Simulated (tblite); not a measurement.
# CH5B2N (SMILES NB1BC1) at GFN1-xTB

Aim: a structure relaxation of CH5B2N. The job is set up through a Python script.

The calculation is run with tblite 0.8.0.

13 further runs of the same task are left out: 13 set aside as unsound or not needed.

## 1. The system as given

CH5B2N has 9 atoms, charge 0, and is taken as a singlet. SMILES: `NB1BC1`. The shape is that of a GFN2-xTB optimisation. The run starts from this shape.

Bond lengths: N1–B2 1.381 Å, B2–B3 1.550 Å, B2–C4 1.622 Å, B3–C4 1.539 Å, N1–H5 1.007 Å, N1–H6 1.008 Å, B3–H7 1.166 Å, C4–H8 1.085 Å, C4–H9 1.086 Å. Some angles: N1–B2–B3 168.8°, N1–B2–C4 130.5°, B3–B2–C4 58.0°, B2–B3–C4 63.3°, B2–C4–B3 58.7°, B2–N1–H5 123.9°, B2–N1–H6 124.1°, B2–B3–H7 150.1°, C4–B3–H7 128.2°, B2–C4–H8 101.5°.

## 2. A geometry optimisation at GFN1-xTB

Contents of input.xyz:

```xyz
9
start geometry
N     -0.623030     1.227390    -0.940240
B      0.202930     0.282530    -0.364260
B      1.209190    -0.840280    -0.002640
C     -0.081120    -0.774080     0.832740
H     -0.488690     1.600580    -1.866250
H     -1.440490     1.611660    -0.491870
H      2.273100    -1.172960     0.338210
H     -1.077300    -1.123800     0.581830
H      0.025400    -0.811050     1.912470
```

Contents of job.py:

```python
import json
import numpy as np
from tblite.interface import Calculator
from tblite.interface import symbols_to_numbers
from scipy.optimize import minimize

symbols = list(map(str, np.loadtxt("input.xyz", skiprows=2, usecols=0, dtype=str, ndmin=1)))
numbers = np.array(symbols_to_numbers(symbols))
positions = np.loadtxt("input.xyz", skiprows=2, usecols=(1, 2, 3), ndmin=2) / 0.529177210903

calc = Calculator("GFN1-xTB", numbers, positions, charge=0, uhf=0)
calc.set("verbosity", 0)
calc.set("accuracy", 0.01)
last, frames, energies, grads = [None], [], [], []

def fun(x):
    calc.update(x.reshape(-1, 3))
    last[0] = calc.singlepoint(last[0])
    return float(last[0].get('energy')), last[0].get('gradient').ravel()

def show(x):
    e, g = fun(x)
    frames.append(x.reshape(-1, 3).tolist())
    energies.append(e)
    grads.append(g.reshape(-1, 3).tolist())
    print(f"{len(energies) - 1:4d} {e:16.9f} {np.abs(g).max():12.3e} {np.linalg.norm(g):12.3e}")

print("step      energy/Eh       max grad     grad norm")
show(positions.ravel())
opt = minimize(fun, positions.ravel(), jac=True, method="BFGS", callback=show, options={"gtol": 3e-05, "maxiter": 500})
print("converged:", opt.success, "-", opt.message)
fun(opt.x)
res = last[0]
final = opt.x.reshape(-1, 3)
print("final geometry (angstrom)")
for s, p in zip(symbols, final * 0.529177210903):
    print(f"{s:<2} {p[0]:12.6f} {p[1]:12.6f} {p[2]:12.6f}")
print(f"Energy: {res.get('energy'):.8f} Eh")
eps = np.atleast_2d(res.get("orbital-energies")) * 27.211386
occ = np.atleast_2d(res.get("orbital-occupations"))
filled = occ.sum(axis=0) if eps.shape[0] == 1 else occ[0]
homo = np.nonzero(filled > 0.5)[0].max()
print(f"HOMO {eps[0, homo]:.4f} eV")
if homo + 1 < eps.shape[1]:
    print(f"LUMO {eps[0, homo + 1]:.4f} eV, gap {eps[0, homo + 1] - eps[0, homo]:.4f} eV")
mu = res.get("dipole") * 2.541746
print(f"dipole: {np.linalg.norm(mu):.4f} D, components " + " ".join(f"{c:.4f}" for c in mu))
q = res.get("charges")
print("Charges:", " ".join(f"{s}{i + 1}={c:+.4f}" for i, (s, c) in enumerate(zip(symbols, q))))
out = {k: np.asarray(res.get(k)).tolist() for k in ("energy", "gradient", "charges", "dipole", "orbital-energies", "orbital-occupations")}
out.update(symbols=symbols, positions=(positions * 0.529177210903).tolist(), final=final.tolist(), frames=frames, step_energies=energies, grads=grads, success=bool(opt.success))
json.dump(out, open("results.json", "w"))
```

On the command line:

```
$ python job.py
```

The log of the run:

```text
step      energy/Eh       max grad     grad norm
   0    -10.779260891    9.958e-03    2.189e-02
   1    -10.779606917    6.292e-03    1.282e-02
   2    -10.779873799    4.657e-03    9.782e-03
   3    -10.780010036    3.096e-03    8.017e-03
   4    -10.780092343    2.963e-03    6.001e-03
   5    -10.780146335    2.478e-03    5.439e-03
   6    -10.780204649    2.336e-03    5.748e-03
   7    -10.780257709    2.319e-03    5.644e-03
   8    -10.780304503    2.052e-03    4.799e-03
   9    -10.780340325    1.985e-03    4.214e-03
  10    -10.780371922    1.920e-03    4.383e-03
  11    -10.780407586    1.913e-03    4.820e-03
  12    -10.780448212    2.058e-03    4.916e-03
  13    -10.780486427    1.702e-03    4.421e-03
  14    -10.780515976    1.739e-03    3.757e-03
  15    -10.780537692    1.535e-03    3.299e-03
  16    -10.780554569    1.065e-03    2.915e-03
  17    -10.780568020    1.084e-03    2.558e-03
  18    -10.780579300    9.905e-04    2.447e-03
  19    -10.780590743    9.811e-04    2.596e-03
  20    -10.780603834    1.005e-03    2.738e-03
  21    -10.780617162    1.279e-03    2.607e-03
  22    -10.780628542    1.189e-03    2.398e-03
  23    -10.780639027    1.024e-03    2.476e-03
  24    -10.780651344    1.050e-03    2.774e-03
  25    -10.780665581    1.077e-03    2.788e-03
  26    -10.780677220    7.602e-04    2.117e-03
  27    -10.780683425    6.197e-04    1.439e-03
  28    -10.780686800    6.221e-04    1.330e-03
  29    -10.780690283    7.360e-04    1.415e-03
  30    -10.780694283    6.784e-04    1.308e-03
  31    -10.780696924    3.681e-04    8.762e-04
  32    -10.780697994    2.906e-04    6.145e-04
  33    -10.780698630    3.645e-04    6.063e-04
  34    -10.780699417    3.759e-04    6.669e-04
  35    -10.780700352    2.479e-04    6.484e-04
  36    -10.780701110    2.047e-04    5.270e-04
  37    -10.780701584    1.948e-04    4.892e-04
  38    -10.780702061    3.078e-04    5.625e-04
  39    -10.780702834    3.948e-04    6.926e-04
  40    -10.780704047    4.151e-04    7.790e-04
  41    -10.780705478    2.949e-04    6.455e-04
  42    -10.780706099    1.312e-04    3.473e-04
  43    -10.780706293    7.368e-05    1.682e-04
  44    -10.780706335    7.788e-05    1.511e-04
  45    -10.780706384    6.866e-05    1.441e-04
  46    -10.780706453    5.548e-05    1.334e-04
  47    -10.780706512    4.503e-05    1.144e-04
  48    -10.780706542    5.140e-05    1.013e-04
  49    -10.780706559    5.393e-05    9.588e-05
  50    -10.780706581    4.959e-05    9.170e-05
  51    -10.780706610    4.192e-05    8.275e-05
  52    -10.780706633    2.762e-05    6.247e-05
converged: True - Optimization terminated successfully.
final geometry (angstrom)
N     -0.628733     1.208910    -0.958622
B      0.252155     0.281517    -0.429671
B      1.177227    -0.867721     0.010320
C     -0.075345    -0.802880     0.867647
H     -0.539940     1.552471    -1.897157
H     -1.372226     1.632716    -0.434148
H      2.285488    -1.071697     0.343682
H     -1.092394    -1.018891     0.550662
H     -0.006242    -0.914435     1.947277
Energy: -10.78070663 Eh
HOMO -10.3327 eV
LUMO -7.2290 eV, gap 3.1037 eV
dipole: 3.4348 D, components -2.4229 2.2343 -0.9671
Charges: N1=-0.4520 B2=+0.2104 B3=+0.0171 C4=-0.2051 H5=+0.2115 H6=+0.2144 H7=-0.0739 H8=+0.0422 H9=+0.0353
```

Wall time 0.86 s (1 thread of Intel Xeon at 2.70GHz, shared host).

The path in brief:

| step | energy from the first frame kept (eV) | largest force (eV/Å) |
| --- | --- | --- |
| 0 | 0.0000 | 0.6150 |
| 3 | -0.0204 | 0.2037 |
| 6 | -0.0257 | 0.1346 |
| 9 | -0.0294 | 0.1072 |
| 12 | -0.0323 | 0.1386 |
| 15 | -0.0347 | 0.0791 |
| 18 | -0.0359 | 0.0547 |
| 21 | -0.0369 | 0.0694 |
| 24 | -0.0378 | 0.0747 |
| 27 | -0.0387 | 0.0319 |
| 30 | -0.0390 | 0.0371 |
| 33 | -0.0391 | 0.0192 |
| 36 | -0.0392 | 0.0161 |
| 39 | -0.0392 | 0.0206 |
| 42 | -0.0393 | 0.0079 |
| 45 | -0.0393 | 0.0038 |
| 48 | -0.0393 | 0.0031 |
| 51 | -0.0393 | 0.0024 |
| 52 | -0.0393 | 0.0016 |

After the run. Bond lengths: N1–B2 1.384 Å, B2–B3 1.540 Å, B3–C4 1.519 Å, N1–H5 1.003 Å, N1–H6 1.004 Å, B3–H7 1.175 Å, C4–H8 1.087 Å, C4–H9 1.088 Å. Angles: N1–B2–B3 172.7°, B2–B3–C4 68.5°, B2–N1–H5 122.0°, B2–N1–H6 123.7°, B2–B3–H7 141.0°, C4–B3–H7 128.7°, B3–C4–H8 126.8°, B3–C4–H9 120.2°, H5–N1–H6 114.2°, H8–C4–H9 109.2°. A long bond or contact: B2–C4 1.722 Å.

## 3. What came out

At GFN1-xTB:

| quantity | value |
| --- | --- |
| total energy at the end | -10.78071 Eh |
| dipole moment | 3.43 D |
| HOMO energy | -10.33 eV |
| LUMO energy | -7.23 eV |
| HOMO–LUMO gap | 3.10 eV |

In words: At the final geometry: Bond lengths: N1–B2 1.384 Å, B2–B3 1.540 Å, B3–C4 1.519 Å, N1–H5 1.003 Å, N1–H6 1.004 Å, B3–H7 1.175 Å, C4–H8 1.087 Å, C4–H9 1.088 Å. Angles: N1–B2–B3 172.7°, B2–B3–C4 68.5°, B2–N1–H5 122.0°, B2–N1–H6 123.7°, B2–B3–H7 141.0°, C4–B3–H7 128.7°, B3–C4–H8 126.8°, B3–C4–H9 120.2°, H5–N1–H6 114.2°, H8–C4–H9 109.2°. A long bond or contact: B2–C4 1.722 Å. The optimisation took 52 steps and changed the energy by -0.039 eV. Mulliken charges run from -0.45 on N1 to +0.21 on H6.
